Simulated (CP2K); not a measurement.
# IPEA1-xTB run of SiN2H4Cl2 (SMILES N[Si](N)(Cl)Cl)

What is the energy change on altering one bond length of SiN2H4Cl2 at IPEA1-xTB? The job is set up through an ASE script.

The results are computed with CP2K 2026.2.

1 further run of the same task is left out (set aside as unsound or not needed).

**1. The molecule**

SiN2H4Cl2 has 9 atoms, charge 0, and is taken as a singlet. As SMILES, `N[Si](N)(Cl)Cl`. Geometry: relaxed at GFN2-xTB. This is one conformer, not always the lowest.

Bond lengths: N1–Si2 1.714 Å, Si2–N3 1.714 Å, Si2–Cl4 2.026 Å, Si2–Cl5 2.026 Å, N1–H6 1.006 Å, N1–H7 1.006 Å, N3–H8 1.006 Å, N3–H9 1.006 Å. Some angles: N1–Si2–N3 105.9°, N1–Si2–Cl4 116.1°, N1–Si2–Cl5 105.2°, N3–Si2–Cl4 105.1°, N3–Si2–Cl5 116.0°, Cl4–Si2–Cl5 108.8°, Si2–N1–H6 119.5°, Si2–N1–H7 120.4°, Si2–N3–H8 120.3°, Si2–N3–H9 119.4°.

**2. Energy and gradient at IPEA1-xTB**

cp2k_ase.py reads:

```python
import numpy as np
from ase import Atoms
from ase.calculators.cp2k import CP2K

atoms = Atoms(['N', 'Si', 'N', 'Cl', 'Cl', 'H', 'H', 'H', 'H'],
              positions=[(0.005600, 1.373830, -0.514200),
                         (-0.083450, -0.331720, -0.369620),
                         (0.163790, -0.676580, 1.291500),
                         (-1.869420, -1.173150, -0.824950),
                         (1.319390, -1.047380, -1.644670),
                         (-0.599150, 1.950660, 0.044960),
                         (0.190530, 1.800610, -1.406160),
                         (-0.117510, -1.563770, 1.673480),
                         (0.990210, -0.332510, 1.749650)])
atoms.set_cell([19.2, 19.5, 19.4])
atoms.center()
template = """
&FORCE_EVAL
    METHOD QS
    &DFT
        CHARGE 0
        MULTIPLICITY 1
        ! Quickstep
        &QS
            METHOD XTB
            EPS_DEFAULT 1.0E-10
            &XTB
                GFN_TYPE TBLITE
                &TBLITE
                    METHOD IPEA1
                &END TBLITE
                CHECK_ATOMIC_CHARGES F
            &END XTB
        &END QS
        ! no periodic images
        &POISSON
            PERIODIC NONE
            POISSON_SOLVER ANALYTIC
        &END POISSON
        &SCF
            SCF_GUESS ATOMIC
            EPS_SCF 1.0E-06
            MAX_SCF 150
            ADDED_MOS 8
            &DIAGONALIZATION
                ALGORITHM STANDARD
            &END DIAGONALIZATION
            &MIXING
                METHOD DIRECT_P_MIXING
                ALPHA 0.4
            &END MIXING
            &SMEAR ON
                METHOD FERMI_DIRAC
                ELECTRONIC_TEMPERATURE [K] 300
            &END SMEAR
        &END SCF
        ! extra output
        &PRINT
            &MOMENTS
                PERIODIC F
                REFERENCE COM
                MAX_MOMENT 1
            &END MOMENTS
            &MO ON
                ENERGIES T
                OCCUPATION_NUMBERS T
                NDIGITS 6
                &EACH
                    QS_SCF 0
                &END EACH
                ADD_LAST NUMERIC
            &END MO
            &HIRSHFELD OFF
            &END HIRSHFELD
        &END PRINT
    &END DFT
    ! atoms, cell and kinds
    &SUBSYS
    &END SUBSYS
&END FORCE_EVAL
"""
calculator = CP2K(command="cp2k.psmp -s", label="mol", inp=template, basis_set=None, basis_set_file=None, potential_file=None, pseudo_potential=None, xc=None, cutoff=None, max_scf=None, charge=None, uks=False,
            force_eval_method=None, print_level="LOW", poisson_solver=None, stress_tensor=False)
atoms.calc = calculator
e = atoms.get_potential_energy()
f = atoms.get_forces()
print(f"energy = {e:.6f} eV")
print("forces (eV/angstrom):")
for s, v in zip(atoms.get_chemical_symbols(), f):
    print(f"{s:2s} {v[0]:10.5f} {v[1]:10.5f} {v[2]:10.5f}")
```

Launch:

```bash
OMP_NUM_THREADS=1 python cp2k_ase.py
```

The log of the run:

```text
energy = -565.378395 eV
forces (eV/angstrom):
N    -0.39268   -1.68985    0.00589
Si   -0.10840   -0.44347   -0.48417
N     0.02017    0.14225   -1.72826
Cl    0.91832    0.39139    0.21035
Cl   -0.73691    0.35351    0.61124
H    -0.06930    0.76794    0.23891
H     0.23875    0.70118   -0.31092
H    -0.15454   -0.34373    0.71134
H     0.28460    0.12079    0.74561
```

mol.out, shortened:

```text
CP2K| version string:                                       CP2K version 2026.2
[...]
 GLOBAL| Method name                                                        CP2K
[...]
 GLOBAL| Run type                                                   ENERGY_FORCE
[...]
 *** WARNING in qs_kind_types.F:2330 :: Information provided in the input ***
 *** file regarding BASIS for KIND <N> will be ignored!                   ***
 *** WARNING in qs_kind_types.F:2330 :: Information provided in the input ***
 *** file regarding BASIS for KIND <Si> will be ignored!                  ***
 *** WARNING in qs_kind_types.F:2330 :: Information provided in the input ***
 *** file regarding BASIS for KIND <Cl> will be ignored!                  ***
 *** WARNING in qs_kind_types.F:2330 :: Information provided in the input ***
 *** file regarding BASIS for KIND <H> will be ignored!                   ***
[...]
  *** SCF run converged in    15 steps ***
[...]
 ENERGY| Total FORCE_EVAL ( QS ) energy [hartree]            -20.777274613534910
[...]
```

Wall time 2.3 s (1 thread of AMD EPYC 7R43 (Zen 3), shared host); peak memory 0.19 GiB.

**3. The distorted shape**

cp2k_ase.py reads:

```python
import numpy as np
from ase import Atoms
from ase.calculators.cp2k import CP2K

atoms = Atoms(['N', 'Si', 'N', 'Cl', 'Cl', 'H', 'H', 'H', 'H'],
              positions=[(-0.159656, 1.305028, -0.605814),
                         (-0.248706, -0.400522, -0.461234),
                         (-0.001466, -0.745382, 1.199886),
                         (-2.034676, -1.241952, -0.916564),
                         (1.154134, -1.116182, -1.736284),
                         (-0.764406, 1.881858, -0.046654),
                         (0.025274, 1.731808, -1.497774),
                         (-0.282766, -1.632572, 1.581866),
                         (0.990210, -0.332510, 1.749650)])
atoms.set_cell([19.2, 19.5, 19.5])
atoms.center()
cp2k_input = """
&FORCE_EVAL
 METHOD QUICKSTEP
 &DFT
  # Quickstep
  &QS
   METHOD XTB
   EPS_DEFAULT 1.0E-10
   &XTB
    GFN_TYPE TBLITE
    &TBLITE
     METHOD IPEA1
    &END TBLITE
    CHECK_ATOMIC_CHARGES F
   &END XTB
  &END QS
  # no periodic images
  &POISSON
   PERIODIC NONE
   POISSON_SOLVER ANALYTIC
  &END POISSON
  # self-consistent field
  &SCF
   SCF_GUESS ATOMIC
   EPS_SCF 1.0E-06
   MAX_SCF 150
   ADDED_MOS 8
   &DIAGONALIZATION
    ALGORITHM STANDARD
   &END DIAGONALIZATION
   &MIXING
    METHOD DIRECT_P_MIXING
    ALPHA 0.4
   &END MIXING
   &SMEAR ON
    METHOD FERMI_DIRAC
    ELECTRONIC_TEMPERATURE [K] 300
   &END SMEAR
  &END SCF
  &PRINT
   &MOMENTS
    PERIODIC F
    REFERENCE COM
    MAX_MOMENT 1
   &END MOMENTS
   &MO ON
    ENERGIES T
    OCCUPATION_NUMBERS T
    NDIGITS 6
    &EACH
     QS_SCF 0
    &END EACH
    ADD_LAST NUMERIC
   &END MO
   &HIRSHFELD OFF
   &END HIRSHFELD
  &END PRINT
 &END DFT
 &SUBSYS
 &END SUBSYS
&END FORCE_EVAL
"""
calculator = CP2K(command="cp2k.psmp -s", label="job", inp=cp2k_input, basis_set=None, basis_set_file=None, potential_file=None, pseudo_potential=None, xc=None, cutoff=None, max_scf=None, charge=None, uks=False,
            force_eval_method=None, print_level="LOW", poisson_solver=None, stress_tensor=False)
atoms.calc = calculator
print("E / eV:", round(atoms.get_potential_energy(), 6))
forces = atoms.get_forces()
print(np.array2string(forces, precision=5, suppress_small=True))
print("largest force / (eV/A): %.4f" % np.linalg.norm(forces, axis=1).max())
```

Launch:

```bash
OMP_NUM_THREADS=1 python cp2k_ase.py
```

The log of the run:

```text
E / eV: -564.726148
[[-0.39664 -1.67297 -0.00671]
 [ 0.06188 -0.38897 -0.36318]
 [ 4.77476  2.23997  1.0346 ]
 [ 0.92885  0.39341  0.2393 ]
 [-0.73826  0.35391  0.61598]
 [-0.06988  0.76718  0.23786]
 [ 0.23458  0.69628 -0.30757]
 [ 0.08898 -0.22644  0.84048]
 [-4.88425 -2.16236 -2.29076]]
largest force / (eV/A): 5.8120
```

job.out, shortened:

```text
CP2K| version string:                                       CP2K version 2026.2
[...]
 GLOBAL| Method name                                                        CP2K
[...]
 GLOBAL| Run type                                                   ENERGY_FORCE
[...]
 *** WARNING in qs_kind_types.F:2330 :: Information provided in the input ***
 *** file regarding BASIS for KIND <N> will be ignored!                   ***
 *** WARNING in qs_kind_types.F:2330 :: Information provided in the input ***
 *** file regarding BASIS for KIND <Si> will be ignored!                  ***
 *** WARNING in qs_kind_types.F:2330 :: Information provided in the input ***
 *** file regarding BASIS for KIND <Cl> will be ignored!                  ***
 *** WARNING in qs_kind_types.F:2330 :: Information provided in the input ***
 *** file regarding BASIS for KIND <H> will be ignored!                   ***
[...]
  *** SCF run converged in    16 steps ***
[...]
 ENERGY| Total FORCE_EVAL ( QS ) energy [hartree]            -20.753304967755934
[...]
```

Wall time 2.4 s (1 thread of AMD EPYC 7R43 (Zen 3), shared host); peak memory 0.19 GiB.

**4. Results**

Level: IPEA1-xTB.

| quantity | value |
| --- | --- |
| first shape: total energy | -20.77727 Eh |
| first shape: dipole moment (from atomic charges alone) | 2.49 D |
| first shape: HOMO energy | -11.60 eV |
| first shape: LUMO energy | -5.32 eV |
| first shape: HOMO–LUMO gap | 6.28 eV |
| distorted shape: total energy | -20.75330 Eh |
| distorted shape: dipole moment (from atomic charges alone) | 2.58 D |
| distorted shape: HOMO energy | -11.59 eV |
| distorted shape: LUMO energy | -5.31 eV |
| distorted shape: HOMO–LUMO gap | 6.28 eV |
| energy change with the N3–H9 bond stretched from 1.006 to 1.207 Å | 0.652 eV |

What this shows: With the N3–H9 bond stretched from 1.006 to 1.207 Å the energy rises by 0.65 eV (62.9 kJ/mol). The first shape isn't relaxed at this level, so the change isn't measured from a minimum. The dipole (first shape) comes from point charges on the atoms alone, without atomic dipoles, so it is partial. The dipole (distorted shape) comes from point charges on the atoms alone, without atomic dipoles, so it is partial.
